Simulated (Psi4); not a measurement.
# HSE06/6-31G(d) (spherical functions) run of C5H8OS (SMILES O=C1CCSCC1)

Aim: the vertical singlet–triplet gap of C5H8OS at HSE06/6-31G* (spherical functions), from 2 runs. 

The results are computed with Psi4 1.11.

4 further runs of the same task are left out: 4 that didn't finish. Runs told in other sessions of the task aren't counted.

## (1) The molecule

C5H8OS: 15 atoms, total charge 0, spin state singlet. SMILES: `O=C1CCSCC1`. The coordinates come from a PBE0-D4/def2-TZVP relaxation. This is one conformer, not always the lowest.

Bond lengths: O1–C2 1.206 Å, C2–C3 1.511 Å, C3–C4 1.526 Å, C4–S5 1.801 Å, S5–C6 1.801 Å, C2–C7 1.511 Å, C6–C7 1.526 Å, C3–H8 1.096 Å, C3–H9 1.092 Å, C4–H10 1.091 Å, C4–H11 1.094 Å, C6–H12 1.091 Å, C6–H13 1.094 Å, C7–H14 1.096 Å, C7–H15 1.092 Å. Some angles: O1–C2–C3 121.6°, O1–C2–C7 121.6°, C3–C2–C7 116.7°, C2–C3–C4 112.8°, C3–C4–S5 112.7°, C4–S5–C6 97.2°, S5–C6–C7 112.7°, C2–C7–C6 112.8°, C2–C3–H8 108.0°, C2–C3–H9 107.7°.

## (2) Energy and forces at HSE06/6-31G(d) (spherical functions)

Contents of c5h8os.dat:

```
memory 2.2 GB

molecule system {
  0 1
  O     -0.07109150    -3.29743981    -3.15189310
  C      0.00723765    -2.02833754    -1.26046622
  C     -2.36189309    -1.32146658     0.16733525
  C     -2.59376249     1.51797920     0.60958785
  S      0.03592369     2.79738048     2.34943980
  C      2.49120705     1.77358356     0.22750413
  C      2.48032223    -1.07808875    -0.19649372
  H     -2.31270352    -2.27936875     2.00225932
  H     -3.97713650    -2.03323193    -0.90241981
  H     -4.27987062     1.93927474     1.72027438
  H     -2.77385339     2.52049781    -1.18952590
  H      4.27354004     2.36920633     1.07757853
  H      2.30025023     2.77555414    -1.57079705
  H      2.80093316    -2.02232821     1.61802130
  H      3.98089705    -1.63323360    -1.50036695
  units au
  symmetry c1
}

set basis 6-31G*
set reference rks
set puream true
set e_convergence 1e-09
set d_convergence 1e-08
set scf_type pk
set dft_radial_points 99
set dft_spherical_points 590

e_tot, wfn = gradient("hse06", return_wfn=True)
```

Command:

```
$ psi4 c5h8os.dat c5h8os.out -n 1
```

c5h8os.out:

```text
[...]
  Running in c1 symmetry.
[...]
  Nuclear repulsion =  373.607238618683539
[...]
  Multiplicity = 1
[...]
  Nalpha       = 31
  Nbeta        = 31
[...]
    Number of basis functions: 118
[...]
   @RKS iter   1:  -667.98977540960243   -5.35179e-02   6.93087e-03 ADIIS/DIIS
[...]
   @RKS iter  12:  -668.32979975870239   -5.79803e-12   3.13006e-09 DIIS
[...]
    Orbital Energies [Eh]
    ---------------------
    Doubly Occupied:
       1A    -89.006945     2A    -19.199080     3A    -10.305953
       4A    -10.254018     5A    -10.253989     6A    -10.226368
       7A    -10.226324     8A     -7.983410     9A     -5.919434
      10A     -5.915948    11A     -5.909045    12A     -1.059496
      13A     -0.858888    14A     -0.785338    15A     -0.748240
      16A     -0.650356    17A     -0.610003    18A     -0.536995
      19A     -0.478350    20A     -0.472999    21A     -0.458698
      22A     -0.437091    23A     -0.430379    24A     -0.411094
      25A     -0.397380    26A     -0.374929    27A     -0.350156
      28A     -0.341817    29A     -0.311105    30A     -0.242104
      31A     -0.226659
[...]
  @RKS Final Energy:  -668.32979975870239
   => Energetics <=
    Nuclear Repulsion Energy =            373.6072386186835388
    One-Electron Energy =               -1657.5683961972222278
    Two-Electron Energy =                 665.1445826398528425
    DFT Exchange-Correlation Energy =     -49.5132248200165535
    Empirical Dispersion Energy =           0.0000000000000000
    VV10 Nonlocal Energy =                  0.0000000000000000
    Total Energy =                       -668.3297997587023929
[...]
 Multipole Moments:
 ------------------------------------------------------------------------------------
     Multipole            Electronic (a.u.)      Nuclear  (a.u.)        Total (a.u.)
 ------------------------------------------------------------------------------------
 L = 1.  Multiply by 2.5417464519 to convert [e a0] to [Debye]
 Dipole X            :          0.0157913           -0.0040343            0.0117571
 Dipole Y            :          0.2954227           -0.0062044            0.2892183
 Dipole Z            :          0.4079783           -0.0579655            0.3500128
 Magnitude           :                                                    0.4541964
[...]
  -Total Gradient:
     Atom            X                  Y                   Z
    ------   -----------------  -----------------  -----------------
       1        0.000393057735     0.007168944174     0.010022571347
       2       -0.000145504865    -0.003967155985    -0.004531672852
       3        0.000753445583     0.000510202326    -0.000978979357
       4        0.002589047224     0.000002749611     0.001019289493
       5       -0.000329565748    -0.004301224311    -0.007260585775
       6       -0.002399345494    -0.000242765793     0.001393137307
       7       -0.000930926193     0.000416814608    -0.000843685591
       8        0.000601222720     0.000777918634    -0.001846391884
       9        0.001487413039     0.000681620715     0.000844623809
      10        0.001921186431    -0.000316055963    -0.000596274589
      11        0.000747187676    -0.000699231008     0.001839188076
      12       -0.001945010601    -0.000510661932    -0.000304880622
[...]
```


## (3) The triplet at the same level

Contents of calc.dat:

```
memory 2200 mb

molecule m {
  0 3
  O     -0.037620    -1.744930    -1.667910
  C      0.003830    -1.073350    -0.667010
  C     -1.249860    -0.699290     0.088550
  C     -1.372560     0.803280     0.322580
  S      0.019010     1.480310     1.243270
  C      1.318290     0.938540     0.120390
  C      1.312530    -0.570500    -0.103980
  H     -1.223830    -1.206190     1.059550
  H     -2.104610    -1.075940    -0.477540
  H     -2.264810     1.026220     0.910330
  H     -1.467860     1.333790    -0.629470
  H      2.261460     1.253730     0.570230
  H      1.217240     1.468760    -0.831230
  H      1.482190    -1.070170     0.856220
  H      2.106600    -0.864270    -0.793960
  symmetry c1
}

set globals {
  basis 6-31G*
  reference uks
  puream true
  e_convergence 1e-09
  d_convergence 1e-08
  scf_type pk
  dft_radial_points 99
  dft_spherical_points 590
  maxiter 100
}

e_tot, wfn = gradient('hse06', return_wfn=True)
oeprop(wfn, 'QUADRUPOLE', 'MULLIKEN_CHARGES', 'LOWDIN_CHARGES', title='HSE06')
```

Command:

```
$ psi4 calc.dat calc.out -n 1
```

calc.out, cut to the lines that bear on the results:

```text
[...]
  Running in c1 symmetry.
[...]
  Nuclear repulsion =  373.607238409784600
[...]
  Multiplicity = 3
[...]
  Nalpha       = 32
  Nbeta        = 30
[...]
    Number of basis functions: 118
[...]
   @UKS iter   1:  -667.56972450835588    3.66533e-01   8.45023e-03 ADIIS/DIIS
[...]
   @UKS iter  17:  -668.19456029981211    7.59655e-10   8.39748e-09 DIIS
[...]
   @S^2 Observed:                2.005647707E+00
[...]
  @UKS Final Energy:  -668.19456029981211
   => Energetics <=
    Nuclear Repulsion Energy =            373.6072384097845998
    One-Electron Energy =               -1657.3962463970699446
    Two-Electron Energy =                 665.1127060092104557
    DFT Exchange-Correlation Energy =     -49.5182583217371217
    Empirical Dispersion Energy =           0.0000000000000000
    VV10 Nonlocal Energy =                  0.0000000000000000
    Total Energy =                       -668.1945602998121103
  UHF NO Occupations:
  HONO-2 :   30  A 1.9990957
  HONO-1 :   31  A 1.0000000
[...]
  -Total Gradient:
     Atom            X                  Y                   Z
    ------   -----------------  -----------------  -----------------
       1        0.004630135252     0.078822968997     0.114354293409
       2       -0.003881221469    -0.084682681826    -0.108262599325
       3        0.001717638468     0.002320237255     0.000693929726
       4        0.002656305623     0.001596255225     0.005296189128
       5       -0.000366192516    -0.003323095877    -0.007092995816
       6       -0.001986688773     0.001367978303     0.005644081233
       7       -0.001811906487     0.002133777497     0.000967780129
       8        0.003553590275     0.001902412609    -0.005166468972
       9        0.003414684304    -0.000708879718    -0.000654618463
      10        0.002552196915     0.000326405220    -0.002775700793
      11        0.000303818165    -0.000120282204     0.002025140761
      12       -0.002954779846     0.000049362867    -0.002361025898
[...]
```

Hardware: 1 thread of Intel Xeon Platinum 8259CL at 2.50GHz (Skylake/Cascade Lake), shared host; peak memory 0.94 GiB.

## (4) Outcome

Level: HSE06/6-31G* (spherical functions).

| quantity | value |
| --- | --- |
| singlet: total energy | -668.32980 Eh |
| singlet: dipole moment | 1.15 D |
| singlet: HOMO energy | -6.17 eV |
| singlet: LUMO energy | -0.72 eV |
| singlet: HOMO–LUMO gap | 5.45 eV |
| singlet: largest force on an atom | 0.634 eV/Å |
| triplet: total energy | -668.19456 Eh |
| triplet: dipole moment | 0.14 D |
| triplet: HOMO energy (highest over α and β) | -2.89 eV |
| triplet: ⟨S²⟩ | 2.006 |
| triplet: largest force on an atom | 7.146 eV/Å |
| vertical energy of the triplet above the singlet | 3.680 eV |

**Reading.** At this shape the triplet lies 3.68 eV (355 kJ/mol) above the singlet. The largest force (singlet) is 0.63 eV/Å: the shape isn't a stationary point for this species at this level.
